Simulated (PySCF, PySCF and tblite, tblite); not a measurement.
# C6H14OSSe: conformers and averaged spectra, part 3 of 4

PySCF and tblite. Atoms count from 0.

### 4 Shieldings, conformer 1: wB97X-D/6-31G*

What the job is given:

```
{"job": {"xc": "wB97X-D", "basis": "6-31G*", "kind": "nmr", "pop": true}, "charge": 0, "multiplicity": 1}
C     -2.650502    -1.966039    -0.603846
C     -2.354653    -0.600721    -1.198308
O     -2.010498     0.286715    -0.146109
C     -1.643802     1.547438    -0.563619
S     -0.014275     1.616872    -1.412795
C      1.098316     1.376672     0.013448
C      1.056033    -0.048380     0.511258
Se     2.272960    -0.339686     2.034249
C      3.967366    -0.236149     1.064983
H     -1.772281    -2.349193    -0.091109
H     -3.463175    -1.889847     0.113205
H     -2.932303    -2.656776    -1.393176
H     -3.233178    -0.207377    -1.731341
H     -1.519621    -0.659591    -1.910871
H     -2.351354     1.973616    -1.285945
H     -1.576928     2.179292     0.323170
H      0.803861     2.082611     0.791071
H      2.086898     1.643011    -0.359639
H      0.060242    -0.303757     0.876921
H      1.344030    -0.749083    -0.275265
H      4.143635     0.783089     0.730833
H      3.934549    -0.919023     0.219718
H      4.749928    -0.536710     1.755933
```

Standard output:

```text
coarse grid: 84520 points
cycle   1  E = -3111.5705619384  dE =  1.583e-01  |g| = 6.076e-01  |ddm| = 4.270e+00
cycle   2  E = -3111.5818706799  dE = -1.131e-02  |g| = 6.359e-01  |ddm| = 1.019e+00
cycle   3  E = -3111.6551652119  dE = -7.329e-02  |g| = 6.663e-02  |ddm| = 4.663e-01
cycle   4  E = -3111.6560894856  dE = -9.243e-04  |g| = 2.588e-02  |ddm| = 9.521e-02
cycle   5  E = -3111.6562724449  dE = -1.830e-04  |g| = 7.897e-03  |ddm| = 4.012e-02
cycle   6  E = -3111.6562909877  dE = -1.854e-05  |g| = 1.520e-03  |ddm| = 1.300e-02
cycle   7  E = -3111.6562920983  dE = -1.111e-06  |g| = 6.942e-04  |ddm| = 4.484e-03
final grid: 178488 points
cycle   8  E = -3111.6550717868  dE = -2.140e-06  |g| = 8.621e-04  |ddm| = 3.685e-03
cycle   9  E = -3111.6550718892  dE = -1.024e-07  |g| = 6.948e-04  |ddm| = 1.460e-03
cycle  10  E = -3111.6550719907  dE = -1.015e-07  |g| = 1.029e-04  |ddm| = 5.993e-04
cycle  11  E = -3111.6550719941  dE = -3.390e-09  |g| = 5.605e-05  |ddm| = 1.942e-04
cycle  12  E = -3111.6550719949  dE = -8.549e-10  |g| = 1.449e-05  |ddm| = 9.330e-05
converged SCF energy = -3111.6550719949

GIAO shielding tensors (ppm)
atom      isotropic    diamagn.    paramagn.     s11        s22        s33       span
  0 C      180.896     248.052     -67.156    167.244    180.260    195.184     27.940
  1 C      135.605     242.361    -106.756    102.007    126.850    177.958     75.951
  2 O      282.281     396.607    -114.326    263.743    280.142    302.958     39.215
  3 C      118.398     245.790    -127.392     81.021    121.317    152.856     71.835
  4 S      518.599    1056.206    -537.607    376.736    491.402    687.660    310.924
  5 C      157.949     249.998     -92.048    136.940    153.028    183.879     46.939
  6 C      161.104     250.831     -89.727    142.840    153.357    187.116     44.276
  7 Se    1795.256    2996.651   -1201.395   1540.366   1642.792   2202.612    662.246
  8 C      184.413     249.570     -65.157    166.547    187.231    199.460     32.913
  9 H       31.228      30.905       0.323     26.306     31.506     35.872      9.567
 10 H       31.118      29.425       1.693     27.400     29.005     36.949      9.549
 11 H       31.578      28.864       2.714     27.734     28.670     38.332     10.598
 12 H       29.348      29.660      -0.311     24.875     28.467     34.703      9.828
 13 H       28.123      30.191      -2.068     23.839     29.431     31.099      7.260
 14 H       27.940      29.635      -1.695     21.332     28.331     34.157     12.825
 15 H       27.353      30.497      -3.143     21.899     28.104     32.057     10.158
 16 H       29.581      31.657      -2.076     23.687     31.547     33.510      9.823
 17 H       29.816      32.393      -2.576     22.359     31.629     35.461     13.102
 18 H       29.260      32.546      -3.286     20.245     28.716     38.818     18.573
 19 H       29.858      33.176      -3.318     23.676     31.205     34.693     11.017
 20 H       30.323      30.050       0.273     24.032     29.249     37.687     13.655
 21 H       30.844      30.367       0.477     25.257     28.785     38.489     13.232
 22 H       30.949      28.433       2.515     25.219     27.443     40.184     14.965
```

Run time: 55 s. Hardware: 1 thread of Arm Neoverse V2, shared host; peak memory 0.96 GiB.

Key values: HOMO -7.74 eV, LUMO 2.56 eV; dipole 1.22 D.

### 5 Single-point energy, conformer 1: PBE0/6-31G*

The job, as its differences from that of step 4:

```diff
@@ -1,2 +1,2 @@
-{"job": {"xc": "wB97X-D", "basis": "6-31G*", "kind": "nmr", "pop": true}, "charge": 0, "multiplicity": 1}
+{"job": {"xc": "PBE0", "basis": "6-31G*", "kind": "sp"}, "charge": 0, "multiplicity": 1}
 C     -2.650502    -1.966039    -0.603846
```

Standard output:

```text
coarse grid: 84520 points
cycle   1  E = -3110.8305979631  dE = -8.928e-02  |g| = 5.814e-01  |ddm| = 4.346e+00
cycle   2  E = -3110.7845317086  dE =  4.607e-02  |g| = 7.786e-01  |ddm| = 1.255e+00
cycle   3  E = -3110.9026693299  dE = -1.181e-01  |g| = 1.021e-01  |ddm| = 7.526e-01
cycle   4  E = -3110.9048133760  dE = -2.144e-03  |g| = 2.958e-02  |ddm| = 1.355e-01
cycle   5  E = -3110.9050163936  dE = -2.030e-04  |g| = 9.250e-03  |ddm| = 3.731e-02
cycle   6  E = -3110.9050379687  dE = -2.158e-05  |g| = 2.929e-03  |ddm| = 1.321e-02
cycle   7  E = -3110.9050399982  dE = -2.030e-06  |g| = 4.223e-04  |ddm| = 3.335e-03
final grid: 178488 points
cycle   8  E = -3110.9050757287  dE = -3.576e-08  |g| = 4.713e-04  |ddm| = 1.558e-03
cycle   9  E = -3110.9050756864  dE =  4.230e-08  |g| = 6.191e-04  |ddm| = 1.077e-03
cycle  10  E = -3110.9050757845  dE = -9.814e-08  |g| = 5.747e-05  |ddm| = 6.521e-04
cycle  11  E = -3110.9050757853  dE = -7.467e-10  |g| = 1.006e-05  |ddm| = 6.015e-05
converged SCF energy = -3110.9050757853
```

Wall time 18 s (1 thread of Arm Neoverse V2, shared host).

This run: HOMO -5.92 eV, LUMO 0.75 eV; dipole 1.25 D.

### 6 Shieldings, conformer 2: wB97X-D/6-31G*

What the job is given:

```
{"job": {"xc": "wB97X-D", "basis": "6-31G*", "kind": "nmr", "pop": false}, "charge": 0, "multiplicity": 1}
C     -2.384077     1.455880    -0.805935
C     -2.393615     0.068990    -0.188236
O     -1.377756    -0.707738    -0.802684
C     -1.241535    -1.976655    -0.279722
S     -0.516480    -2.020945     1.409809
C      1.229536    -1.672684     1.014435
C      1.421727    -0.239510     0.581774
Se     3.325360     0.118324     0.182362
C      3.059767     1.949833    -0.441901
H     -3.169190     2.061210    -0.362461
H     -1.424266     1.935417    -0.633215
H     -2.548597     1.385053    -1.877666
H     -3.367146    -0.419579    -0.342502
H     -2.205097     0.122706     0.893282
H     -2.203707    -2.495054    -0.185135
H     -0.571820    -2.531811    -0.937815
H      1.542255    -2.371975     0.236825
H      1.779503    -1.887656     1.931278
H      0.859132    -0.024483    -0.329084
H      1.117018     0.449359     1.372916
H      2.380948     1.941310    -1.291530
H      4.029471     2.336681    -0.742434
H      2.653816     2.550309     0.368901
```

Standard output:

```text
coarse grid: 84520 points
cycle   1  E = -3111.5694962671  dE =  1.506e-01  |g| = 6.068e-01  |ddm| = 4.270e+00
cycle   2  E = -3111.5812155830  dE = -1.172e-02  |g| = 6.343e-01  |ddm| = 1.017e+00
cycle   3  E = -3111.6540606663  dE = -7.285e-02  |g| = 6.624e-02  |ddm| = 4.616e-01
cycle   4  E = -3111.6549748029  dE = -9.141e-04  |g| = 2.599e-02  |ddm| = 9.519e-02
cycle   5  E = -3111.6551603117  dE = -1.855e-04  |g| = 8.030e-03  |ddm| = 4.034e-02
cycle   6  E = -3111.6551788603  dE = -1.855e-05  |g| = 1.517e-03  |ddm| = 1.229e-02
cycle   7  E = -3111.6551799222  dE = -1.062e-06  |g| = 6.647e-04  |ddm| = 4.244e-03
final grid: 178488 points
cycle   8  E = -3111.6540446520  dE = -2.264e-06  |g| = 8.697e-04  |ddm| = 3.727e-03
cycle   9  E = -3111.6540447464  dE = -9.443e-08  |g| = 7.214e-04  |ddm| = 1.457e-03
cycle  10  E = -3111.6540448510  dE = -1.045e-07  |g| = 9.625e-05  |ddm| = 5.711e-04
cycle  11  E = -3111.6540448536  dE = -2.635e-09  |g| = 5.773e-05  |ddm| = 1.649e-04
cycle  12  E = -3111.6540448544  dE = -8.358e-10  |g| = 1.174e-05  |ddm| = 7.900e-05
converged SCF energy = -3111.6540448544

GIAO shielding tensors (ppm)
atom      isotropic    diamagn.    paramagn.     s11        s22        s33       span
  0 C      180.831     248.679     -67.848    167.182    180.347    194.965     27.783
  1 C      135.465     242.097    -106.632    101.742    126.686    177.966     76.224
  2 O      281.075     397.179    -116.104    261.299    279.098    302.827     41.528
  3 C      118.249     244.792    -126.543     80.838    120.952    152.958     72.121
  4 S      518.070    1055.135    -537.064    372.632    496.354    685.224    312.592
  5 C      160.632     247.768     -87.136    146.025    153.106    182.765     36.740
  6 C      161.340     251.482     -90.141    126.977    167.012    190.032     63.055
  7 Se    1838.950    2995.466   -1156.516   1540.364   1646.740   2329.747    789.383
  8 C      182.448     250.228     -67.780    166.101    183.750    197.492     31.391
  9 H       31.586      29.364       2.222     27.701     28.719     38.338     10.637
 10 H       31.322      31.749      -0.428     26.382     31.358     36.224      9.842
 11 H       31.122      30.038       1.085     27.592     28.968     36.807      9.214
 12 H       29.358      29.762      -0.403     24.851     28.494     34.730      9.880
 13 H       28.152      30.143      -1.991     23.872     29.515     31.069      7.197
 14 H       27.941      29.129      -1.189     21.333     28.388     34.101     12.769
 15 H       27.365      30.233      -2.867     22.157     27.996     31.942      9.785
 16 H       29.613      30.399      -0.786     23.423     31.631     33.784     10.361
 17 H       29.862      29.589       0.274     22.838     30.933     35.815     12.976
 18 H       29.066      33.892      -4.826     20.351     28.654     38.192     17.841
 19 H       29.688      32.839      -3.152     23.723     30.886     34.454     10.731
 20 H       30.588      31.202      -0.614     24.860     28.959     37.944     13.084
 21 H       30.986      28.384       2.602     25.203     27.491     40.265     15.062
 22 H       30.549      30.401       0.148     25.220     28.255     38.173     12.953
```

Run time: 52 s. Hardware: 1 thread of Arm Neoverse V2, shared host; peak memory 1.1 GiB.

In short: HOMO -7.68 eV, LUMO 2.47 eV; dipole 2.34 D.

### 7 Single-point energy, conformer 2: PBE0/6-31G*

The job, as its differences from that of step 6:

```diff
@@ -1,2 +1,2 @@
-{"job": {"xc": "wB97X-D", "basis": "6-31G*", "kind": "nmr", "pop": false}, "charge": 0, "multiplicity": 1}
+{"job": {"xc": "PBE0", "basis": "6-31G*", "kind": "sp"}, "charge": 0, "multiplicity": 1}
 C     -2.384077     1.455880    -0.805935
```

Standard output:

```text
coarse grid: 84520 points
cycle   1  E = -3110.8296031266  dE = -9.541e-02  |g| = 5.799e-01  |ddm| = 4.346e+00
cycle   2  E = -3110.7833320083  dE =  4.627e-02  |g| = 7.784e-01  |ddm| = 1.250e+00
cycle   3  E = -3110.9012755701  dE = -1.179e-01  |g| = 1.015e-01  |ddm| = 7.499e-01
cycle   4  E = -3110.9034310195  dE = -2.155e-03  |g| = 2.933e-02  |ddm| = 1.390e-01
cycle   5  E = -3110.9036312515  dE = -2.002e-04  |g| = 9.195e-03  |ddm| = 3.731e-02
cycle   6  E = -3110.9036518477  dE = -2.060e-05  |g| = 2.655e-03  |ddm| = 1.231e-02
cycle   7  E = -3110.9036534590  dE = -1.611e-06  |g| = 4.417e-04  |ddm| = 2.930e-03
final grid: 178488 points
cycle   8  E = -3110.9037543746  dE = -5.515e-08  |g| = 5.229e-04  |ddm| = 1.990e-03
cycle   9  E = -3110.9037543288  dE =  4.584e-08  |g| = 6.736e-04  |ddm| = 1.243e-03
cycle  10  E = -3110.9037544422  dE = -1.134e-07  |g| = 7.059e-05  |ddm| = 7.322e-04
cycle  11  E = -3110.9037544433  dE = -1.028e-09  |g| = 1.198e-05  |ddm| = 6.882e-05
cycle  12  E = -3110.9037544433  dE = -3.911e-11  |g| = 3.919e-06  |ddm| = 1.522e-05
converged SCF energy = -3110.9037544433
```

Wall time 21 s (1 thread of Arm Neoverse V2, shared host).

Key values: HOMO -5.85 eV, LUMO 0.67 eV; dipole 2.39 D.

### 8 Shieldings, conformer 3: wB97X-D/6-31G*

What the job is given:

```
{"job": {"xc": "wB97X-D", "basis": "6-31G*", "kind": "nmr", "pop": false}, "charge": 0, "multiplicity": 1}
C     -2.896897     1.710484     0.451077
C     -2.731488     0.216969     0.235310
O     -2.199984     0.003801    -1.063779
C     -1.923861    -1.310635    -1.356299
S     -0.469724    -1.966137    -0.432479
C      0.773756    -0.774451    -1.053744
C      1.857953    -0.577947    -0.023578
Se     3.187912     0.737944    -0.660123
C      4.371776     0.600824     0.887063
H     -1.934232     2.207992     0.370060
H     -3.562961     2.122335    -0.301908
H     -3.312941     1.895874     1.437077
H     -3.698626    -0.300209     0.320914
H     -2.048124    -0.210014     0.982648
H     -2.746192    -1.990892    -1.104802
H     -1.688855    -1.368066    -2.419986
H      0.235757     0.155975    -1.243767
H      1.182944    -1.163026    -1.988436
H      1.444384    -0.199677     0.913729
H      2.391201    -1.511128     0.168753
H      3.823844     0.882299     1.783197
H      5.200807     1.284372     0.726449
H      4.738800    -0.419703     0.966591
```

Standard output:

```text
coarse grid: 84520 points
cycle   1  E = -3111.5677854314  dE =  1.443e-01  |g| = 6.065e-01  |ddm| = 4.276e+00
cycle   2  E = -3111.5801949102  dE = -1.241e-02  |g| = 6.325e-01  |ddm| = 1.020e+00
cycle   3  E = -3111.6527674013  dE = -7.257e-02  |g| = 6.776e-02  |ddm| = 4.614e-01
cycle   4  E = -3111.6537164222  dE = -9.490e-04  |g| = 2.621e-02  |ddm| = 9.587e-02
cycle   5  E = -3111.6539068683  dE = -1.904e-04  |g| = 7.797e-03  |ddm| = 4.025e-02
cycle   6  E = -3111.6539250702  dE = -1.820e-05  |g| = 1.387e-03  |ddm| = 1.216e-02
cycle   7  E = -3111.6539261355  dE = -1.065e-06  |g| = 6.045e-04  |ddm| = 4.354e-03
final grid: 178488 points
cycle   8  E = -3111.6528159258  dE = -2.273e-06  |g| = 7.761e-04  |ddm| = 4.120e-03
cycle   9  E = -3111.6528160214  dE = -9.558e-08  |g| = 5.984e-04  |ddm| = 1.294e-03
cycle  10  E = -3111.6528160989  dE = -7.757e-08  |g| = 1.104e-04  |ddm| = 5.030e-04
cycle  11  E = -3111.6528161022  dE = -3.309e-09  |g| = 5.522e-05  |ddm| = 1.908e-04
cycle  12  E = -3111.6528161030  dE = -8.104e-10  |g| = 1.328e-05  |ddm| = 9.410e-05
converged SCF energy = -3111.6528161030

GIAO shielding tensors (ppm)
atom      isotropic    diamagn.    paramagn.     s11        s22        s33       span
  0 C      180.885     248.068     -67.184    167.405    180.095    195.154     27.749
  1 C      135.791     243.806    -108.015    102.203    126.670    178.499     76.296
  2 O      299.771     395.099     -95.328    279.645    303.200    316.468     36.823
  3 C      123.994     245.729    -121.734     85.794    123.686    162.503     76.709
  4 S      540.604    1057.096    -516.492    397.718    441.731    782.364    384.646
  5 C      168.614     251.021     -82.407    141.499    174.776    189.568     48.068
  6 C      164.229     248.263     -84.035    133.380    169.990    189.316     55.937
  7 Se    1825.406    2997.164   -1171.758   1526.872   1629.477   2319.869    792.996
  8 C      182.399     249.010     -66.611    166.349    183.062    197.786     31.436
  9 H       31.189      30.991       0.198     26.411     31.115     36.041      9.630
 10 H       31.076      29.198       1.878     27.199     29.039     36.989      9.791
 11 H       31.584      29.181       2.402     27.875     28.724     38.152     10.277
 12 H       29.319      29.920      -0.601     24.822     28.537     34.598      9.776
 13 H       28.133      30.481      -2.348     23.476     29.579     31.342      7.866
 14 H       28.306      29.537      -1.231     22.045     28.122     34.751     12.706
 15 H       27.511      29.656      -2.145     20.957     28.224     33.352     12.395
 16 H       29.639      32.934      -3.294     22.253     31.913     34.753     12.500
 17 H       29.517      31.203      -1.687     22.465     31.534     34.551     12.086
 18 H       29.734      32.568      -2.834     23.359     30.916     34.926     11.567
 19 H       29.923      31.460      -1.536     22.907     32.010     34.853     11.946
 20 H       30.534      30.224       0.309     24.435     28.891     38.274     13.839
 21 H       30.959      28.110       2.848     25.327     27.375     40.174     14.848
 22 H       30.541      28.780       1.762     24.582     28.493     38.549     13.967
```

It took 53 s on 1 thread of Arm Neoverse V2, shared host; peak memory 1.1 GiB.

Key values: HOMO -7.74 eV, LUMO 2.23 eV; dipole 1.50 D.

### 9 Single-point energy, conformer 3: PBE0/6-31G*

The job, as its differences from that of step 8:

```diff
@@ -1,2 +1,2 @@
-{"job": {"xc": "wB97X-D", "basis": "6-31G*", "kind": "nmr", "pop": false}, "charge": 0, "multiplicity": 1}
+{"job": {"xc": "PBE0", "basis": "6-31G*", "kind": "sp"}, "charge": 0, "multiplicity": 1}
 C     -2.896897     1.710484     0.451077
```

Standard output:

```text
coarse grid: 84520 points
cycle   1  E = -3110.8286391250  dE = -1.004e-01  |g| = 5.772e-01  |ddm| = 4.353e+00
cycle   2  E = -3110.7840381277  dE =  4.460e-02  |g| = 7.712e-01  |ddm| = 1.243e+00
cycle   3  E = -3110.8998733639  dE = -1.158e-01  |g| = 1.011e-01  |ddm| = 7.366e-01
cycle   4  E = -3110.9019652839  dE = -2.092e-03  |g| = 2.923e-02  |ddm| = 1.341e-01
cycle   5  E = -3110.9021622051  dE = -1.969e-04  |g| = 9.397e-03  |ddm| = 3.750e-02
cycle   6  E = -3110.9021844315  dE = -2.223e-05  |g| = 2.877e-03  |ddm| = 1.340e-02
cycle   7  E = -3110.9021863452  dE = -1.914e-06  |g| = 4.671e-04  |ddm| = 3.258e-03
final grid: 178488 points
cycle   8  E = -3110.9023014632  dE = -1.022e-07  |g| = 5.691e-04  |ddm| = 2.302e-03
cycle   9  E = -3110.9023013815  dE =  8.170e-08  |g| = 7.931e-04  |ddm| = 1.397e-03
cycle  10  E = -3110.9023015446  dE = -1.631e-07  |g| = 7.057e-05  |ddm| = 8.608e-04
cycle  11  E = -3110.9023015459  dE = -1.253e-09  |g| = 1.148e-05  |ddm| = 7.952e-05
cycle  12  E = -3110.9023015459  dE = -1.592e-11  |g| = 4.053e-06  |ddm| = 1.542e-05
converged SCF energy = -3110.9023015459
```

Wall time 20 s (1 thread of Arm Neoverse V2, shared host).

This run: HOMO -5.91 eV, LUMO 0.44 eV; dipole 1.53 D.

[end of part 3 of 4]
